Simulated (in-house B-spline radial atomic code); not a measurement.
# Mt²⁵⁺: excited configurations in jj coupling

How much energy does it take to promote electrons of Mt²⁵⁺ to other shells? Each configuration is solved by itself and compared with the reference.

Method: Dirac-Hartree-Fock, average of configuration, Fermi nucleus, basis-set limit. Code: in-house B-spline radial atomic code version 1.

**1. Starting point**

```
element       : meitnerium (Z = 109)
charge        : +25
electrons     : 84
configuration : 1s2 2s2 2p6 3s2 3p6 3d10 4s2 4p6 4d10 4f14 5s2 5p6 5d10 5f-4 6s2
Hamiltonian   : Dirac-Coulomb
nucleus       : Fermi, rms radius 6.020 fm
```

In configurations, a minus sign after the shell means j = l − 1/2 and a plus sign j = l + 1/2; the count of electrons follows.

The configuration is taken from the isoelectronic series, and need not be the lowest at this charge.

Input settings:

```ini
Z = 109
electrons = 84.0
configuration = 1s2 2s2 2p6 3s2 3p6 3d10 4s2 4p6 4d10 4f14 5s2 5p6 5d10 5f-4 6s2
hamiltonian = dirac
method = hf
spin_polarised = False
nucleus = fermi
rms_radius = 6.019619753085271
mass_number = 277
atomic_mass = 277.153525
speed_of_light = 137.035999084
```

The reference is known from an earlier run: -43690.492630 hartree in all. Up to eight levels, counted from the top:

| orbital | occupation | energy (eV) | <r> (bohr) |
| --- | --- | --- | --- |
| 4f7/2 | 8 | -1533.04 | 0.2645 |
| 5s1/2 | 2 | -1322.73 | 0.4733 |
| 5p1/2 | 2 | -1216.05 | 0.4820 |
| 5p3/2 | 4 | -1022.80 | 0.5524 |
| 5d3/2 | 4 | -864.29 | 0.5754 |
| 5d5/2 | 6 | -825.75 | 0.5956 |
| 6s1/2 | 2 | -640.75 | 0.8543 |
| 5f5/2 | 4 | -639.80 | 0.6402 |

**2. 1s2 2s2 2p6 3s2 3p6 3d10 4s2 4p6 4d10 4f-6 4f+7 5s2 5p6 5d10 5f-2 5f+2 5g-1 6s2**

The settings differ from step 1 so:

```diff
@@ -2,3 +2,3 @@
 electrons = 84.0
-configuration = 1s2 2s2 2p6 3s2 3p6 3d10 4s2 4p6 4d10 4f14 5s2 5p6 5d10 5f-4 6s2
+configuration = 1s2 2s2 2p6 3s2 3p6 3d10 4s2 4p6 4d10 4f-6 4f+7 5s2 5p6 5d10 5f-2 5f+2 5g-1 6s2
 hamiltonian = dirac
```

Main fields of the result record, rounded:

```text
{
  "status": "converged",
  "iterations": 9,
  "energy [hartree]": {"total": -43650.3145866, "kinetic": 60529.1503479, "nuclear": -117162.295044, "coulomb": 13589.6360282, "exact_exchange": -606.805918796},
  "breit [hartree]": {"gaunt": 79.5394, "retardation": -8.115467, "frequency_dependence": -2.258476},
  "qed [hartree]": {"self_energy": 75.00052, "uehling": -25.35632, "wichmann_kroll": 1.576461},
  "recoil [hartree]": 0.04349231,
  "total_with_corrections [hartree]": -43529.8849714,
  "orbitals [hartree, bohr; first row names the columns]": [
    ["name", "occ", "eps", "<r>"],
    ["1s1/2", 2.0, -6596.3261, 0.010342],
    ["2s1/2", 2.0, -1351.0168, 0.042441],
    ["2p1/2", 2.0, -1312.3834, 0.033256],
    ["2p3/2", 4.0, -970.58536, 0.046073],
    ["3s1/2", 2.0, -381.56909, 0.11196],
    ["3p1/2", 2.0, -363.40434, 0.10391],
    ["3p3/2", 4.0, -280.55411, 0.1266],
    ["3d3/2", 4.0, -252.807, 0.10823],
    ["3d5/2", 6.0, -238.16263, 0.11446],
    ["4s1/2", 2.0, -126.54806, 0.23962],
    ["4p1/2", 2.0, -117.83135, 0.23551],
    ["4p3/2", 4.0, -93.931468, 0.2758],
    ["4d3/2", 4.0, -80.485998, 0.26723],
    ["4d5/2", 6.0, -76.349881, 0.27822],
    ["4f5/2", 6.0, -58.83623, 0.25745],
    ["4f7/2", 7.0, -57.598051, 0.26238],
    ["5s1/2", 2.0, -49.176092, 0.47043],
    ["5p1/2", 2.0, -45.179802, 0.47845],
    ["5p3/2", 4.0, -38.05414, 0.54855],
    ["5d3/2", 4.0, -32.016372, 0.57015],
    ["5d5/2", 6.0, -30.825884, 0.59024],
    ["5f5/2", 2.0, -23.860765, 0.63175],
    ["5f7/2", 2.0, -23.511338, 0.64201],
    ["5g7/2", 1.0, -16.461885, 0.72484],
    ["6s1/2", 2.0, -23.718236, 0.84913]
  ],
  "sum_r [bohr^k]": {"-1": 1075.556, "1": 25.47193, "2": 12.98214},
  "energy_minus_base [hartree]": 40.1780436,
  "energy_minus_base_with_corrections [hartree]": 40.1639742
}
```

Wall time 1.3 s (1 thread, shared host).

energy_minus_base is the energy less that of the reference run.

**3. Run with 1s2 2s2 2p6 3s2 3p6 3d10 4s2 4p6 4d10 4f14 5s2 5p6 5d10 5f-3 6s2 8s1**

Input settings:

```ini
Z = 109
electrons = 84.0
configuration = 1s2 2s2 2p6 3s2 3p6 3d10 4s2 4p6 4d10 4f14 5s2 5p6 5d10 5f-3 6s2 8s1
hamiltonian = dirac
method = hf
spin_polarised = False
nucleus = fermi
rms_radius = 6.019619753085271
mass_number = 277
atomic_mass = 277.153525
speed_of_light = 137.035999084
```

Result record:

```text
{
  "status": "converged",
  "iterations": 9,
  "energy [hartree]": {"total": -43676.922463, "kinetic": 60553.9226265, "nuclear": -117233.407699, "coulomb": 13614.0041745, "exact_exchange": -611.441564981},
  "breit [hartree]": {"gaunt": 79.5686, "retardation": -8.116978, "frequency_dependence": -2.257104},
  "qed [hartree]": {"self_energy": 74.99981, "uehling": -25.35711, "wichmann_kroll": 1.576489},
  "recoil [hartree]": 0.04348882,
  "total_with_corrections [hartree]": -43556.4652674,
  "orbitals [hartree, bohr; first row names the columns]": [
    ["name", "occ", "eps", "<r>"],
    ["1s1/2", 2.0, -6595.6728, 0.010342],
    ["2s1/2", 2.0, -1350.3187, 0.04244],
    ["2p1/2", 2.0, -1311.6951, 0.033255],
    ["2p3/2", 4.0, -969.87956, 0.046072],
    ["3s1/2", 2.0, -380.85148, 0.11198],
    ["3p1/2", 2.0, -362.67903, 0.10392],
    ["3p3/2", 4.0, -279.86975, 0.12664],
    ["3d3/2", 4.0, -252.09152, 0.10826],
    ["3d5/2", 6.0, -237.47597, 0.11452],
    ["4s1/2", 2.0, -126.20316, 0.24009],
    ["4p1/2", 2.0, -117.44444, 0.23603],
    ["4p3/2", 4.0, -93.743049, 0.27661],
    ["4d3/2", 4.0, -80.207892, 0.26829],
    ["4d5/2", 6.0, -76.217049, 0.27926],
    ["4f5/2", 6.0, -58.496727, 0.25896],
    ["4f7/2", 8.0, -57.268176, 0.26424],
    ["5s1/2", 2.0, -49.430217, 0.47219],
    ["5p1/2", 2.0, -45.473255, 0.48071],
    ["5p3/2", 4.0, -38.354755, 0.55043],
    ["5d3/2", 4.0, -32.434019, 0.57248],
    ["5d5/2", 6.0, -31.085658, 0.59234],
    ["5f5/2", 3.0, -24.205773, 0.63416],
    ["6s1/2", 2.0, -24.096211, 0.84679],
    ["8s1/2", 1.0, -9.8936613, 1.9925]
  ],
  "sum_r [bohr^k]": {"-1": 1076.208, "1": 26.4301, "2": 16.4487},
  "energy_minus_base [hartree]": 13.5701672,
  "energy_minus_base_with_corrections [hartree]": 13.5836781
}
```

Wall time 1.2 s (1 thread, shared host).

**4. Configuration 1s2 2s2 2p6 3s2 3p6 3d10 4s2 4p6 4d10 4f-6 4f+7 5s2 5p6 5d10 5f-4 6s2 8d-1**

The settings differ from step 3 so:

```diff
@@ -2,3 +2,3 @@
 electrons = 84.0
-configuration = 1s2 2s2 2p6 3s2 3p6 3d10 4s2 4p6 4d10 4f14 5s2 5p6 5d10 5f-3 6s2 8s1
+configuration = 1s2 2s2 2p6 3s2 3p6 3d10 4s2 4p6 4d10 4f-6 4f+7 5s2 5p6 5d10 5f-4 6s2 8d-1
 hamiltonian = dirac
```

Result record:

```text
{
  "status": "converged",
  "iterations": 9,
  "energy [hartree]": {"total": -43642.5774385, "kinetic": 60523.6358665, "nuclear": -117085.463163, "coulomb": 13526.8605461, "exact_exchange": -607.610687964},
  "breit [hartree]": {"gaunt": 79.5666, "retardation": -8.117151, "frequency_dependence": -2.258317},
  "qed [hartree]": {"self_energy": 75.00091, "uehling": -25.35687, "wichmann_kroll": 1.576492},
  "recoil [hartree]": 0.04349381,
  "total_with_corrections [hartree]": -43522.1222811,
  "orbitals [hartree, bohr; first row names the columns]": [
    ["name", "occ", "eps", "<r>"],
    ["1s1/2", 2.0, -6597.036, 0.010342],
    ["2s1/2", 2.0, -1351.7395, 0.042442],
    ["2p1/2", 2.0, -1313.1037, 0.033256],
    ["2p3/2", 4.0, -971.30835, 0.046074],
    ["3s1/2", 2.0, -382.3345, 0.11197],
    ["3p1/2", 2.0, -364.18967, 0.10392],
    ["3p3/2", 4.0, -281.31247, 0.1266],
    ["3d3/2", 4.0, -253.62097, 0.10825],
    ["3d5/2", 6.0, -238.89349, 0.11447],
    ["4s1/2", 2.0, -127.36691, 0.23963],
    ["4p1/2", 2.0, -118.6574, 0.23551],
    ["4p3/2", 4.0, -94.749893, 0.27579],
    ["4d3/2", 4.0, -81.313182, 0.26725],
    ["4d5/2", 6.0, -77.161488, 0.27817],
    ["4f5/2", 6.0, -59.694245, 0.25727],
    ["4f7/2", 7.0, -58.375729, 0.26254],
    ["5s1/2", 2.0, -49.964008, 0.4698],
    ["5p1/2", 2.0, -46.034372, 0.47797],
    ["5p3/2", 4.0, -38.760017, 0.54708],
    ["5d3/2", 4.0, -32.907102, 0.56802],
    ["5d5/2", 6.0, -31.436865, 0.58795],
    ["5f5/2", 4.0, -24.55921, 0.62697],
    ["6s1/2", 2.0, -24.286858, 0.84298],
    ["8d3/2", 1.0, -8.0301601, 2.342]
  ],
  "sum_r [bohr^k]": {"-1": 1074.851, "1": 27.00666, "2": 18.37366},
  "energy_minus_base [hartree]": 47.9151917,
  "energy_minus_base_with_corrections [hartree]": 47.9266644
}
```

Run time: 1.3 s. Hardware: 1 thread, shared host.

**5. Run with 1s2 2s2 2p6 3s2 3p6 3d10 4s2 4p6 4d10 4f-6 4f+7 5s2 5p6 5d10 5f-1 5f+3 6s2 6d-1**

Input settings:

```ini
Z = 109
electrons = 84.0
configuration = 1s2 2s2 2p6 3s2 3p6 3d10 4s2 4p6 4d10 4f-6 4f+7 5s2 5p6 5d10 5f-1 5f+3 6s2 6d-1
hamiltonian = dirac
method = hf
spin_polarised = False
nucleus = fermi
rms_radius = 6.019619753085271
mass_number = 277
atomic_mass = 277.153525
speed_of_light = 137.035999084
```

Result record:

```text
{
  "status": "converged",
  "iterations": 9,
  "energy [hartree]": {"total": -43650.9121343, "kinetic": 60530.8551976, "nuclear": -117139.461618, "coulomb": 13564.3527188, "exact_exchange": -606.658432243},
  "breit [hartree]": {"gaunt": 79.55435, "retardation": -8.118447, "frequency_dependence": -2.258612},
  "qed [hartree]": {"self_energy": 75.00246, "uehling": -25.35651, "wichmann_kroll": 1.576472},
  "recoil [hartree]": 0.04350632,
  "total_with_corrections [hartree]": -43530.4689205,
  "orbitals [hartree, bohr; first row names the columns]": [
    ["name", "occ", "eps", "<r>"],
    ["1s1/2", 2.0, -6596.5377, 0.010342],
    ["2s1/2", 2.0, -1351.2484, 0.042442],
    ["2p1/2", 2.0, -1312.6121, 0.033256],
    ["2p3/2", 4.0, -970.81879, 0.046075],
    ["3s1/2", 2.0, -381.85606, 0.11197],
    ["3p1/2", 2.0, -363.67485, 0.10391],
    ["3p3/2", 4.0, -280.85744, 0.12661],
    ["3d3/2", 4.0, -253.07179, 0.10823],
    ["3d5/2", 6.0, -238.46667, 0.11448],
    ["4s1/2", 2.0, -126.89752, 0.23964],
    ["4p1/2", 2.0, -118.17481, 0.23553],
    ["4p3/2", 4.0, -94.289338, 0.27584],
    ["4d3/2", 4.0, -80.83029, 0.26718],
    ["4d5/2", 6.0, -76.709939, 0.27828],
    ["4f5/2", 6.0, -59.14214, 0.25745],
    ["4f7/2", 7.0, -57.97028, 0.26234],
    ["5s1/2", 2.0, -49.518585, 0.4699],
    ["5p1/2", 2.0, -45.476739, 0.47749],
    ["5p3/2", 4.0, -38.38672, 0.54748],
    ["5d3/2", 4.0, -32.213981, 0.56832],
    ["5d5/2", 6.0, -31.175787, 0.58842],
    ["5f5/2", 1.0, -24.063249, 0.62897],
    ["5f7/2", 3.0, -23.79889, 0.63846],
    ["6s1/2", 2.0, -23.914177, 0.84606],
    ["6d3/2", 1.0, -17.303704, 1.0528]
  ],
  "sum_r [bohr^k]": {"-1": 1075.346, "1": 25.76535, "2": 13.56529},
  "energy_minus_base [hartree]": 39.5804959,
  "energy_minus_base_with_corrections [hartree]": 39.580025
}
```

It took 1.2 s on 1 thread, shared host.

**6. The excitation energies**

| net move | configuration | energy above the reference (eV) | with Breit, QED, recoil (eV) | largest <r> (bohr) |
| --- | --- | --- | --- | --- |
| 5f5/2 → 8s | 1s2 2s2 2p6 3s2 3p6 3d10 4s2 4p6 4d10 4f14 5s2 5p6 5d10 5f-3 6s2 8s1 | 369.26 | 369.63 | 1.99 |
| 4f7/2, 3×5f5/2 → 3×5f7/2, 6d3/2 | 1s2 2s2 2p6 3s2 3p6 3d10 4s2 4p6 4d10 4f-6 4f+7 5s2 5p6 5d10 5f-1 5f+3 6s2 6d-1 | 1077.04 | 1077.03 | 1.05 |
| 4f7/2, 2×5f5/2 → 2×5f7/2, 5g7/2 | 1s2 2s2 2p6 3s2 3p6 3d10 4s2 4p6 4d10 4f-6 4f+7 5s2 5p6 5d10 5f-2 5f+2 5g-1 6s2 | 1093.30 | 1092.92 | 0.849 |
| 4f7/2 → 8d3/2 | 1s2 2s2 2p6 3s2 3p6 3d10 4s2 4p6 4d10 4f-6 4f+7 5s2 5p6 5d10 5f-4 6s2 8d-1 | 1303.84 | 1304.15 | 2.34 |

What this shows: The energies run from 369.26 eV (5f5/2 → 8s) to 1303.84 eV (4f7/2 → 8d3/2). Koopmans' estimate of the ionisation threshold is 639.80 eV; 3 configurations exceed it by over 2 % and could autoionise. Two partly filled shells share a symmetry and can mix in the average, which may lower the energy, for: 4f7/2, 3×5f5/2 → 3×5f7/2, 6d3/2; 4f7/2, 2×5f5/2 → 2×5f7/2, 5g7/2. These are averages over configurations, without correlation, not spectroscopic levels.
